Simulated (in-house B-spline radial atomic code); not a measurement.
**Mc³⁺: ionisation energy by several methods**

One table from this session's results is given with a row withheld; the runs are named, their logs left out.

Method: non-relativistic, several functionals, spin-polarised; spherical all-electron atom at the radial basis limit. Code: in-house B-spline radial atomic code version 1.

## The system

| Quantity | Value |
| --- | --- |
| element | moscovium (Z = 115) |
| charge | +3 |
| electrons | 112 |
| configuration | [Rn] 5f14 6d10 7s2 |
| nucleus | point |

Outer shells as boxes (Hund's rule):

[Rn] 5f14 6d10 7s2
```
[Rn] core
5f [↑↓][↑↓][↑↓][↑↓][↑↓][↑↓][↑↓]
6d [↑↓][↑↓][↑↓][↑↓][↑↓]
7s [↑↓]
```

Where spins are not typed, each open shell is filled with up spins first.

The configuration is taken from the isoelectronic series, and need not be the lowest at this charge.

Set-up of the first run:

Settings, as recorded:

```ini
Z = 115
electrons = 112.0
configuration = [Rn] 5f14 6d10 7s2
hamiltonian = nr
method = bhandhlyp
spin_polarised = True
```

Steps of the session up to this table: BHandHLYP; LDA (PW92); SCAN; BLYP; LDA (VWN5); BP86.

One table of the session follows, with a row left open; its other results are not shown here.

| method | ΔSCF (eV) |
| --- | --- |
| LDA (PW92) | ? |
| LDA (VWN5) | 36.816 |
| BLYP | 36.464 |
| BP86 | 36.471 |
| SCAN | 35.960 |
| BHandHLYP | 35.827 |

Estimate the missing values for LDA (PW92).

**Answer.** ΔSCF (eV): 36.818. In the column «ΔSCF (eV)» it is the highest.

Caveats from the session: Relativistic terms that a run leaves out are large in so heavy an atom.

Run times: 6 timed runs behind this took 0.27 to 0.54 s of wall time each (median 0.33 s), on one thread (processor not recorded).
